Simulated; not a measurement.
# Zn2CdH6: what a guessed cell relaxes into, part 2 of 4

Where does this trial cell of Zn2CdH6 go when cell and atoms are let free?

DFT PBE, scalar-relativistic, plane waves, PAW.

## Step 3: A loose first relaxation

File input.yaml:

```yaml
crystal:
  lattice:
    - [0.0, 3.57296934, 3.57296934]
    - [3.57296934, 0.0, 3.57296934]
    - [3.57296934, 3.57296934, 0.0]
  atoms:
    - { symbol: Zn, position: [0.25, 0.25, 0.25] }
    - { symbol: Zn, position: [0.75, 0.75, 0.75] }
    - { symbol: Cd, position: [0.0, 0.0, 0.0] }
    - { symbol: H, position: [0.76000001, 0.23999999, 0.23999999] }
    - { symbol: H, position: [0.23999999, 0.76000001, 0.23999999] }
    - { symbol: H, position: [0.23999999, 0.76000001, 0.76000001] }
    - { symbol: H, position: [0.76000001, 0.23999999, 0.76000001] }
    - { symbol: H, position: [0.23999999, 0.23999999, 0.76000001] }
    - { symbol: H, position: [0.76000001, 0.76000001, 0.23999999] }
basis:
  ecutwfc: 420
kpoints:
  mp_grid: { grid: [4, 4, 4] }
hamiltonian:
  xc: pbe
scf:
  occupations: { method: gaussian, width: 0.1 }
  lower_state_search: "off"
output:
  forces: true
  stress: true
  eigenvalues: true
relax:
  adjacent_minimum: "off"
  f_tol: 0.04
  max_steps: 70
  cell: { stress_tol: 0.4 }
```

Command:

```console
$ dft run input.yaml --threads 1 --pin off --max-ram 2048MiB --backend cpu --events-out ev --progress --plain --runs-dir out
```

Output:

```text
Warning: RAYON_NUM_THREADS=1 ignored (pool sized by the plan → 1); use --threads N
Engine: dft, aarch64-unknown-linux-gnu
Pseudopotentials: kind: paw
Pseudopotential: Zn, paw, valence charge 12, recommended cutoff 420 eV (normal), Zn.paw
Pseudopotential: Cd, paw, valence charge 20, recommended cutoff 420 eV (normal), Cd.paw
Pseudopotential: H, paw, valence charge 1, recommended cutoff 420 eV (normal), H.paw
Functional definition: PBE
  parameter kappa = 0.804
  parameter beta = 0.06672455060314922
  exchange = pbe_x(kappa = kappa, mu = beta*pi^2/3)
  correlation = pbe_c(beta = beta)
Crystal: 9 atoms, lattice volume = 91.226 Å³
Basis set: ecut = 420 eV, 1807 PW (Γ), exchange–correlation on 72×72×72 points (8 copies of the dense FFT grid, shifted against one another)
Bands: 34, of which v1, the nominal top of the filled ones, is band 25 counted from 1 (24 counted from 0)
Symmetry: 48 space group operations
Space group: Fm-3m (ITA 225), of the structure as read, at distance tolerance 4.5e-5 Å
k-points: 8 of 64
Non-local potential: Zn, projectors of the file, l = 0: 2, l = 1: 2, l = 2: 3, l = 3: 1
Non-local potential: Cd, projectors of the file, l = 0: 3, l = 1: 2, l = 2: 2, l = 3: 1
Non-local potential: H, projectors of the file, l = 0: 2, l = 1: 1
PAW form: soft (Blöchl's): semilocal exchange-correlation on the pseudo side does not see the compensation charge
PAW one-centre angular grid: Zn, 590 points (default); XC on 64 Gauss nodes
PAW one-centre angular grid: Cd, 590 points (default); XC on 64 Gauss nodes
PAW one-centre angular grid: H, 110 points (default); XC on 64 Gauss nodes
Initial density: superposition of atomic densities (neutral atoms: chi_scale 0, normalization atom), corrected by the library's trained network
Initial wavefunctions: pseudopotential atomic-orbital guess
Functional: x = pbe(κ = 0.804, μ = 0.2195149727645171), c = pbe(β = 0.06672455060314922)
SCF iter   1: F=—  HF=-14979.194560 eV  |F-HF|=—  |Δ(HF+E_count)|=         —  Δρ=1.22e-2  dr2=2.24e-1  ethr=1.77e-3  ⟨swp⟩=6.2  Hψ=1162  notcnv=0
preconditioner: auto → none  [insulator: Δε(μ)=0.165 eV  Ē_g=11.560 eV  σ=0.100 eV  W_gap=0.71  n_scr=14 (ndim 8)  ℏωp=25.2 eV  f_vac=0.006  D(μ)=1.92/eV (n_scr^D=14)  ε∞_Penn≈5.8]
SCF iter   2: F=—  HF=-14979.128980 eV  |F-HF|=—  |Δ(HF+E_count)|=   6.56e-2  Δρ=6.09e-3  dr2=2.68e-2  ethr=4.47e-4  ⟨swp⟩=2.0  Hψ=381  notcnv=0  defer=21
SCF iter   3: F=—  HF=-14979.123391 eV  |F-HF|=—  |Δ(HF+E_count)|=   5.59e-3  Δρ=2.23e-3  dr2=3.51e-3  ethr=5.35e-5  ⟨swp⟩=2.1  Hψ=405  notcnv=0  defer=21
SCF iter   4: F=—  HF=-14979.121137 eV  |F-HF|=—  |Δ(HF+E_count)|=   2.25e-3  Δρ=6.88e-4  dr2=3.16e-4  ethr=7.01e-6  ⟨swp⟩=2.0  Hψ=370  notcnv=0  defer=21
SCF iter   5: F=—  HF=-14979.121131 eV  |F-HF|=—  |Δ(HF+E_count)|=   6.78e-6  Δρ=1.65e-4  dr2=1.37e-5  ethr=6.32e-7  ⟨swp⟩=2.1  Hψ=428  notcnv=0  defer=22
SCF iter   6: F=—  HF=-14979.121135 eV  |F-HF|=—  |Δ(HF+E_count)|=   4.73e-6  Δρ=2.84e-5  dr2=4.73e-7  ethr=2.73e-8  ⟨swp⟩=2.0  Hψ=400  notcnv=0  defer=22
SCF iter   7: F=—  HF=-14979.121136 eV  |F-HF|=—  |Δ(HF+E_count)|=   4.33e-7  Δρ=9.45e-6  dr2=1.42e-7  ethr=2.00e-10  ⟨swp⟩=8.8  Hψ=1307  notcnv=0
SCF iter   8: F=-14979.121136 eV  HF=-14979.121136 eV  |F-HF|=1.95e-9  |Δ(HF+E_count)|=   3.74e-8  Δρ=1.21e-6  dr2=2.66e-9  ethr=2.00e-10  ⟨swp⟩=3.9  Hψ=734  notcnv=0
SCF 1 converged in 8 iterations: F = -14979.121136 eV  dr2 = 2.66e-9
relax step   1: F+E_penalty+E_count = -14979.12113571 eV  Δ(F+E_penalty+E_count) = +0.000e0 eV  max|allowed force component| = 1.612e0 eV/Å  Δτ_max = 0.0000 Å  P = +6.831 GPa  Ω = 91.226 Å³  (8 SCF iters, dr2 threshold 1.00e-7 eV, accepted)
Crystal: 9 atoms, lattice volume = 86.200 Å³
Basis set: ecut = 420 eV, 1687 PW (Γ), exchange–correlation on 72×72×72 points (8 copies of the dense FFT grid, shifted against one another)
Initial density: handed on by an earlier stage of this run
Initial wavefunctions: those handed on with the density
iter 1 solved again at ethr=4.30e-4 eV; its pass at ethr=3.10e-3 eV (dr2=2.15e-1 eV) is discarded
SCF iter   1: F=—  HF=-14980.288139 eV  |F-HF|=—  |Δ(HF+E_count)|=         —  Δρ=1.76e-2  dr2=2.14e-1  ethr=4.30e-4  ⟨swp⟩=1.6  Hψ=1335  notcnv=0
preconditioner: auto → Kerker (q_TF=auto, 2.492 Å⁻¹)  [metal: Δε(μ)=0.050 eV  Ē_g=11.422 eV  σ=0.100 eV  W_gap=0.28  n_scr=14 (ndim 8)  ℏωp=25.9 eV  f_vac=0.000  D(μ)=5.44/eV (n_scr^D=58)]
SCF iter   2: F=—  HF=-14980.256705 eV  |F-HF|=—  |Δ(HF+E_count)|=   3.14e-2  Δρ=9.32e-3  dr2=6.35e-2  ethr=4.27e-4  ⟨swp⟩=2.5  Hψ=394  notcnv=0
SCF iter   3: F=—  HF=-14980.248940 eV  |F-HF|=—  |Δ(HF+E_count)|=   7.77e-3  Δρ=2.97e-3  dr2=8.89e-3  ethr=1.27e-4  ⟨swp⟩=2.1  Hψ=433  notcnv=0
SCF iter   4: F=—  HF=-14980.246269 eV  |F-HF|=—  |Δ(HF+E_count)|=   2.67e-3  Δρ=1.56e-3  dr2=1.98e-3  ethr=1.78e-5  ⟨swp⟩=2.0  Hψ=386  notcnv=0
SCF iter   5: F=—  HF=-14980.245612 eV  |F-HF|=—  |Δ(HF+E_count)|=   6.57e-4  Δρ=5.46e-4  dr2=5.07e-4  ethr=3.97e-6  ⟨swp⟩=2.0  Hψ=358  notcnv=0
SCF iter   6: F=—  HF=-14980.245521 eV  |F-HF|=—  |Δ(HF+E_count)|=   9.09e-5  Δρ=1.66e-4  dr2=3.15e-5  ethr=1.01e-6  ⟨swp⟩=2.0  Hψ=320  notcnv=0
SCF iter   7: F=—  HF=-14980.245526 eV  |F-HF|=—  |Δ(HF+E_count)|=   4.71e-6  Δρ=7.77e-5  dr2=3.84e-6  ethr=6.31e-8  ⟨swp⟩=2.0  Hψ=417  notcnv=0
SCF iter   8: F=-14980.245527 eV  HF=-14980.245527 eV  |F-HF|=1.71e-7  |Δ(HF+E_count)|=   8.77e-7  Δρ=2.25e-5  dr2=5.27e-7  ethr=1.80e-9  ⟨swp⟩=8.0  Hψ=1268  notcnv=0
SCF 2 converged in 8 iterations: F = -14980.245527 eV  dr2 = 5.27e-7
relax step   2: F+E_penalty+E_count = -14980.24552667 eV  Δ(F+E_penalty+E_count) = -1.124e0 eV  max|allowed force component| = 5.445e-1 eV/Å  Δτ_max = 0.1970 Å  P = +0.255 GPa  Ω = 86.200 Å³  energy of the carried Pulay correction = +5.934e-3 eV  (8 SCF iters, dr2 threshold 9.00e-7 eV, accepted)
Crystal: 9 atoms, lattice volume = 73.924 Å³
Basis set: ecut = 420 eV, 1459 PW (Γ), exchange–correlation on 72×72×72 points (8 copies of the dense FFT grid, shifted against one another)
iter 1 solved again at ethr=2.28e-4 eV; its pass at ethr=3.10e-3 eV (dr2=1.14e-1 eV) is discarded
SCF iter   1: F=—  HF=-14980.531287 eV  |F-HF|=—  |Δ(HF+E_count)|=         —  Δρ=1.13e-2  dr2=1.15e-1  ethr=2.28e-4  ⟨swp⟩=1.2  Hψ=1486  notcnv=0
preconditioner: auto → none  [insulator: Δε(μ)=0.402 eV  Ē_g=11.932 eV  σ=0.100 eV  W_gap=0.58  n_scr=14 (ndim 8)  ℏωp=28.0 eV  f_vac=0.000  D(μ)=4.14/eV (n_scr^D=50)  ε∞_Penn≈6.5]
SCF iter   2: F=—  HF=-14980.500486 eV  |F-HF|=—  |Δ(HF+E_count)|=   3.08e-2  Δρ=4.35e-3  dr2=7.63e-3  ethr=2.28e-4  ⟨swp⟩=2.2  Hψ=409  notcnv=0
SCF iter   3: F=—  HF=-14980.500680 eV  |F-HF|=—  |Δ(HF+E_count)|=   1.94e-4  Δρ=2.19e-3  dr2=1.95e-3  ethr=1.53e-5  ⟨swp⟩=2.0  Hψ=425  notcnv=0
SCF iter   4: F=—  HF=-14980.500222 eV  |F-HF|=—  |Δ(HF+E_count)|=   4.59e-4  Δρ=8.61e-4  dr2=2.32e-4  ethr=3.90e-6  ⟨swp⟩=2.0  Hψ=401  notcnv=0
SCF iter   5: F=—  HF=-14980.500276 eV  |F-HF|=—  |Δ(HF+E_count)|=   5.44e-5  Δρ=2.04e-4  dr2=1.51e-5  ethr=4.65e-7  ⟨swp⟩=2.2  Hψ=381  notcnv=0
SCF iter   6: F=-14980.500280 eV  HF=-14980.500280 eV  |F-HF|=7.56e-8  |Δ(HF+E_count)|=   4.34e-6  Δρ=3.47e-5  dr2=3.83e-7  ethr=1.80e-9  ⟨swp⟩=6.4  Hψ=1367  notcnv=0
SCF 3 converged in 6 iterations: F = -14980.500280 eV  dr2 = 3.83e-7
relax step   3: F+E_penalty+E_count = -14980.50028047 eV  Δ(F+E_penalty+E_count) = -2.548e-1 eV  max|allowed force component| = 1.941e-1 eV/Å  Δτ_max = 0.1745 Å  P = +5.084 GPa  Ω = 73.924 Å³  energy of the carried Pulay correction = +2.195e-2 eV  (6 SCF iters, dr2 threshold 9.00e-7 eV, accepted)
Crystal: 9 atoms, lattice volume = 78.014 Å³
Basis set: ecut = 420 eV, 1471 PW (Γ), exchange–correlation on 72×72×72 points (8 copies of the dense FFT grid, shifted against one another)
iter 1 solved again at ethr=5.20e-5 eV; its pass at ethr=3.10e-3 eV (dr2=2.60e-2 eV) is discarded
SCF iter   1: F=—  HF=-14980.573024 eV  |F-HF|=—  |Δ(HF+E_count)|=         —  Δρ=5.68e-3  dr2=2.71e-2  ethr=5.20e-5  ⟨swp⟩=1.0  Hψ=1296  notcnv=0
preconditioner: auto → none  [insulator: Δε(μ)=0.426 eV  Ē_g=11.774 eV  σ=0.100 eV  W_gap=0.58  n_scr=14 (ndim 8)  ℏωp=27.2 eV  f_vac=0.000  D(μ)=4.14/eV (n_scr^D=50)  ε∞_Penn≈6.4]
SCF iter   2: F=—  HF=-14980.565178 eV  |F-HF|=—  |Δ(HF+E_count)|=   7.85e-3  Δρ=2.02e-3  dr2=2.18e-3  ethr=5.20e-5  ⟨swp⟩=2.0  Hψ=443  notcnv=0
SCF iter   3: F=—  HF=-14980.564502 eV  |F-HF|=—  |Δ(HF+E_count)|=   6.76e-4  Δρ=8.91e-4  dr2=5.05e-4  ethr=4.35e-6  ⟨swp⟩=2.4  Hψ=439  notcnv=0
SCF iter   4: F=—  HF=-14980.564310 eV  |F-HF|=—  |Δ(HF+E_count)|=   1.91e-4  Δρ=4.17e-4  dr2=7.62e-5  ethr=1.01e-6  ⟨swp⟩=2.0  Hψ=395  notcnv=0
SCF iter   5: F=—  HF=-14980.564278 eV  |F-HF|=—  |Δ(HF+E_count)|=   3.20e-5  Δρ=6.04e-5  dr2=1.27e-6  ethr=1.52e-7  ⟨swp⟩=2.0  Hψ=372  notcnv=0
SCF iter   6: F=-14980.564280 eV  HF=-14980.564280 eV  |F-HF|=4.86e-8  |Δ(HF+E_count)|=   1.27e-6  Δρ=1.20e-5  dr2=4.01e-8  ethr=1.80e-9  ⟨swp⟩=5.4  Hψ=1090  notcnv=0
SCF 4 converged in 6 iterations: F = -14980.564280 eV  dr2 = 4.01e-8
relax step   4: F+E_penalty+E_count = -14980.56427982 eV  Δ(F+E_penalty+E_count) = -6.400e-2 eV  max|allowed force component| = 5.562e-2 eV/Å  Δτ_max = 0.0271 Å  P = -0.126 GPa  Ω = 78.014 Å³  energy of the carried Pulay correction = +1.636e-2 eV  (6 SCF iters, dr2 threshold 9.00e-7 eV, accepted)
Crystal: 9 atoms, lattice volume = 78.409 Å³
iter 1 solved again at ethr=8.18e-7 eV; its pass at ethr=3.10e-3 eV (dr2=4.09e-4 eV) is discarded
SCF iter   1: F=—  HF=-14980.566571 eV  |F-HF|=—  |Δ(HF+E_count)|=         —  Δρ=8.15e-4  dr2=3.75e-4  ethr=8.18e-7  ⟨swp⟩=2.0  Hψ=1238  notcnv=0
preconditioner: auto → none  [insulator: Δε(μ)=0.420 eV  Ē_g=11.702 eV  σ=0.100 eV  W_gap=0.58  n_scr=14 (ndim 8)  ℏωp=27.2 eV  f_vac=0.000  D(μ)=4.14/eV (n_scr^D=50)  ε∞_Penn≈6.4]
SCF iter   2: F=—  HF=-14980.566510 eV  |F-HF|=—  |Δ(HF+E_count)|=   6.05e-5  Δρ=3.61e-4  dr2=5.82e-5  ethr=7.50e-7  ⟨swp⟩=2.0  Hψ=294  notcnv=0
SCF iter   3: F=—  HF=-14980.566493 eV  |F-HF|=—  |Δ(HF+E_count)|=   1.70e-5  Δρ=1.10e-4  dr2=5.27e-6  ethr=1.16e-7  ⟨swp⟩=2.1  Hψ=381  notcnv=0
SCF iter   4: F=—  HF=-14980.566492 eV  |F-HF|=—  |Δ(HF+E_count)|=   1.33e-6  Δρ=4.40e-5  dr2=8.21e-7  ethr=1.05e-8  ⟨swp⟩=2.0  Hψ=405  notcnv=0
iter 5 did not close the SCF: its close was put off for the readings that it lacked (scf_convergence_deferred on its scf_iter line)
SCF iter   5: F=-14980.566491 eV  HF=-14980.566491 eV  |F-HF|=3.77e-8  |Δ(HF+E_count)|=   3.77e-7  Δρ=1.00e-5  dr2=3.89e-8  ethr=1.64e-9  ⟨swp⟩=2.0  Hψ=388  notcnv=0
SCF iter   6: F=-14980.566491 eV  HF=-14980.566491 eV  |F-HF|=6.66e-10  |Δ(HF+E_count)|=   6.39e-9  Δρ=2.58e-6  dr2=1.99e-9  ethr=7.79e-11  ⟨swp⟩=2.2  Hψ=904  notcnv=0
SCF 5 converged in 6 iterations: F = -14980.566491 eV  dr2 = 1.99e-9
relax step   5: F+E_penalty+E_count = -14980.56649130 eV  Δ(F+E_penalty+E_count) = -2.211e-3 eV  max|allowed force component| = 3.067e-3 eV/Å  Δτ_max = 0.0173 Å  P = -0.016 GPa  Ω = 78.409 Å³  energy of the carried Pulay correction = +1.583e-2 eV  (6 SCF iters, dr2 threshold 1.93e-7 eV, accepted)
Initial wavefunctions: pseudopotential atomic-orbital guess (no wavefunctions were taken with the density)
iter 1 solved again at ethr=7.51e-8 eV; its pass at ethr=3.10e-3 eV (dr2=3.75e-5 eV) is discarded
SCF iter   1: F=—  HF=-14980.554416 eV  |F-HF|=—  |Δ(HF+E_count)|=         —  Δρ=4.52e-4  dr2=2.56e-5  ethr=7.51e-8  ⟨swp⟩=3.0  Hψ=1769  notcnv=0
preconditioner: auto → none  [insulator: Δε(μ)=0.421 eV  Ē_g=11.703 eV  σ=0.100 eV  W_gap=0.58  n_scr=14 (ndim 8)  ℏωp=27.2 eV  f_vac=0.000  D(μ)=4.14/eV (n_scr^D=50)  ε∞_Penn≈6.4]
SCF iter   2: F=—  HF=-14980.554456 eV  |F-HF|=—  |Δ(HF+E_count)|=   3.93e-5  Δρ=3.22e-4  dr2=2.69e-5  ethr=5.13e-8  ⟨swp⟩=2.0  Hψ=439  notcnv=0
SCF iter   3: F=—  HF=-14980.554471 eV  |F-HF|=—  |Δ(HF+E_count)|=   1.52e-5  Δρ=1.07e-4  dr2=4.32e-6  ethr=5.13e-8  ⟨swp⟩=2.0  Hψ=396  notcnv=0
SCF iter   4: F=—  HF=-14980.554493 eV  |F-HF|=—  |Δ(HF+E_count)|=   2.25e-5  Δρ=1.73e-5  dr2=6.50e-8  ethr=8.65e-9  ⟨swp⟩=2.0  Hψ=402  notcnv=0
SCF iter   5: F=—  HF=-14980.554493 eV  |F-HF|=—  |Δ(HF+E_count)|=   9.70e-8  Δρ=6.26e-6  dr2=7.74e-9  ethr=1.30e-10  ⟨swp⟩=2.0  Hψ=440  notcnv=0
SCF iter   6: F=-14980.554493 eV  HF=-14980.554493 eV  |F-HF|=1.95e-10  |Δ(HF+E_count)|=   2.11e-8  Δρ=7.11e-7  dr2=1.31e-10  ethr=1.15e-11  ⟨swp⟩=4.2  Hψ=791  notcnv=0
SCF 6 converged in 6 iterations: F = -14980.554493 eV  dr2 = 1.31e-10
relax step   6: F+E_penalty+E_count = -14980.55449342 eV  Δ(F+E_penalty+E_count) = +1.200e-2 eV  max|allowed force component| = 1.885e-3 eV/Å  Δτ_max = 0.0000 Å  P = -0.123 GPa  Ω = 78.409 Å³  stress off target by 1.23e-1 GPa  SCF on the basis re-selected at this cell (its energy is not comparable with the rows above)  (6 SCF iters)
basis re-selected at this cell: Δ(F+E_penalty+E_count) = +1.200e-2 eV, ΔP = -0.106 GPa vs the last step (what re-selecting the basis moved, of the pressure what is left beyond the Pulay correction that the steps carried, after the strain that the cell walked since its last selection, with what the two solves' SCF thresholds leave and, on support functions, any second-order correction that the steps lacked; it is no measure of the basis error at this ecutwfc). This SCF's stress stands 1.23e-1 GPa from its target on what of the cell is left free (relax.cell.stress_tol is 4.00e-1 GPa) and its largest allowed force component is 1.88e-3 eV/Å (relax.f_tol is 4.00e-2 eV/Å): within both
SCF converged after 6 iterations
Free energy (F): -14980.554493 eV
Harris-Foulkes:  -14980.554493 eV  (|F-HF|=1.95e-10)
Internal energy: -14980.533800 eV  (E = F + TS)
E sigma→0 (E₀):  -14980.544146 eV
Entropy (-TS):   -0.020694 eV (-2.299 meV/atom)
Fermi energy:    8.504908 eV
--- Per-component energies (eV) ---
  E_band       = -452.444093
  E_kinetic    = 838.049177
  E_local      = -7154.706943  (includes V_loc(G=0)·N_el)
  E_nonlocal   = 1271.407522
  E_hartree    = 3160.893861
  E_xc         = -500.460112
  E_vxc        = -389.581780  (∫ρ·V_xc dr)
  E_paw        = -7742.811160  (= ΣΔE_a)
  E_vpaw       = -1339.392840  (= ΣTr[D̂ρ^β])
  E_aug_tail   = -0.006888  (compensation charges beyond the density's cutoff)
  E_ewald      = -4852.899257
  E_smearing   = -0.020694  (= −TS)
  E_closure    = 0.000000  (closes the sum)
  Σ components = -14980.554493   (vs F -14980.554493, Δ=0.00e0)
--- Forces (eV/Å), atoms counted from 1 ---
  atom   1  Zn     0.00000000    -0.00000000     0.00000000
  atom   2  Zn    -0.00000000     0.00000000    -0.00000000
  atom   3  Cd    -0.00000000     0.00000000     0.00000000
  atom   4  H     -0.00188492     0.00000000     0.00000000
  atom   5  H      0.00000000    -0.00188492     0.00000000
  atom   6  H      0.00188492    -0.00000000    -0.00000000
  atom   7  H     -0.00000000     0.00188492    -0.00000000
  atom   8  H      0.00000000    -0.00000000    -0.00188492
  atom   9  H     -0.00000000     0.00000000     0.00188492
  max |Σ_I F_I| component: 2.83e-18 eV/Å
--- Stress (GPa, compression-positive) ---
       -0.122705      -0.000000      -0.000000
       -0.000000      -0.122705      -0.000000
       -0.000000      -0.000000      -0.122705
  P = ⅓ Tr σ = -0.1227 GPa (-1.227 kbar)
--- Band table (eV; the first three rows and the last of 8) ---
  k-point 0: bands = ["-94.6250", "-55.6748", "-55.6748", "-55.6748", "-2.2297", "-0.9939", "-0.9939", "-0.6669", "-0.6669", "-0.6669", "1.0061", "1.0061", "1.0061", "1.3063", "1.3063", "1.5382", "1.5382", "1.5382", "1.6000", "1.6000", "5.9610", "5.9610", "5.9610", "9.0398", "9.3174", "9.7943", "9.7943", "10.1826", "10.1826", "10.1826", "12.0395", "12.0395", "12.0395", "12.5736"]
  k-point 1: bands = ["-94.6250", "-55.6749", "-55.6749", "-55.6749", "-1.6379", "-1.0160", "-1.0160", "-0.6740", "-0.6540", "-0.6540", "0.9315", "1.1292", "1.1292", "1.3290", "1.3290", "1.4726", "1.5024", "1.5024", "1.5574", "1.5574", "3.6740", "5.9419", "5.9419", "8.0172", "8.1383", "8.1383", "9.5488", "11.2338", "11.2338", "11.3072", "13.7524", "14.0414", "14.0414", "16.2649"]
  k-point 2: bands = ["-94.6250", "-55.6749", "-55.6749", "-55.6749", "-1.0376", "-1.0376", "-0.8202", "-0.6392", "-0.6392", "-0.0436", "0.1873", "1.2800", "1.2800", "1.4028", "1.4028", "1.4140", "1.4140", "1.4863", "1.4863", "1.5667", "1.7381", "6.2905", "6.2905", "6.8065", "6.8065", "7.6941", "8.9110", "13.1865", "13.1865", "13.9562", "14.1645", "14.1645", "15.1417", "18.1249"]
  k-point 7: bands = ["-94.6250", "-55.6749", "-55.6749", "-55.6749", "-1.3208", "-0.9643", "-0.7164", "-0.7164", "-0.6088", "0.7726", "1.1704", "1.2118", "1.2118", "1.3634", "1.3634", "1.4621", "1.4628", "1.4628", "1.5576", "2.1373", "2.1933", "2.6603", "2.6603", "7.7577", "8.0770", "9.2169", "9.2169", "13.8048", "14.6469", "14.6469", "14.9824", "16.1044", "16.7649", "17.1151"]
--- Relaxed structure (5 steps of the walk, 5 accepted, 1 SCFs on fresh bases) ---
  F+E_penalty+E_count = -14980.55449342 eV   max|allowed force component| = 1.885e-3 eV/Å   (the final SCF, on the basis selected at the relaxed cell)
  cell:  # Å, volume = 78.4091 Å³
    - [-9.171669673455363e-34, 3.3971293416712514, 3.3971293416712514]
    - [3.3971293416712514, -1.4458118129097936e-33, 3.3971293416712514]
    - [3.3971293416712514, 3.3971293416712514, 4.394758378372447e-34]
  atoms:
    - { symbol: Zn, position: [0.25, 0.25, 0.25] }
    - { symbol: Zn, position: [0.75, 0.75, 0.75] }
    - { symbol: Cd, position: [-1.672322953511735e-18, -5.394590172618521e-20, 1.672322953511735e-18] }
    - { symbol: H, position: [0.7066350914104829, 0.29336490858951714, 0.29336490858951714] }
    - { symbol: H, position: [0.29336490858951714, 0.7066350914104829, 0.29336490858951714] }
    - { symbol: H, position: [0.29336490858951725, 0.7066350914104828, 0.7066350914104826] }
    - { symbol: H, position: [0.7066350914104828, 0.29336490858951725, 0.7066350914104826] }
    - { symbol: H, position: [0.29336490858951714, 0.29336490858951714, 0.7066350914104829] }
    - { symbol: H, position: [0.7066350914104828, 0.7066350914104828, 0.29336490858951725] }
```

Run time: 21 s. Hardware: 1 thread of Arm Neoverse N1, shared host; peak memory 0.35 GiB.

Step by step:

| step | energy from step 1 (eV/cell) | largest force component (eV/Å) | pressure (GPa) | volume (Å³) |
| --- | --- | --- | --- | --- |
| 1 | 0.0000 | 1.6124 | 6.83 | 91.23 |
| 2 | -1.1244 | 0.5445 | 0.25 | 86.20 |
| 3 | -1.3791 | 0.1941 | 5.08 | 73.92 |
| 4 | -1.4431 | 0.0556 | -0.13 | 78.01 |
| 5 | -1.4454 | 0.0031 | -0.02 | 78.41 |
| 6 | -1.4334 | 0.0019 | -0.12 | 78.41 |

Step 1 is the start. Step 6 repeats the geometry before it on a plane-wave basis chosen anew for that cell, so its energy need not be comparable with the rows above.

Lengths and angles in the start's conventional setting:

|  | before | after | change |
| --- | --- | --- | --- |
| a (Å) | 7.146 | 6.794 | -4.9 % |
| b (Å) | 7.146 | 6.794 | -4.9 % |
| c (Å) | 7.146 | 6.794 | -4.9 % |
| volume (Å³/atom) | 10.14 | 8.71 | -14.0 % |
| shortest distance (Å) | 1.715 | 1.985 | +15.8 % |
| space group (0.01 Å) | Fm-3m | Fm-3m | same |

Forces and stress were held to the start's 48 operations: a distortion of lower symmetry was not tested.

[end of part 2 of 4]
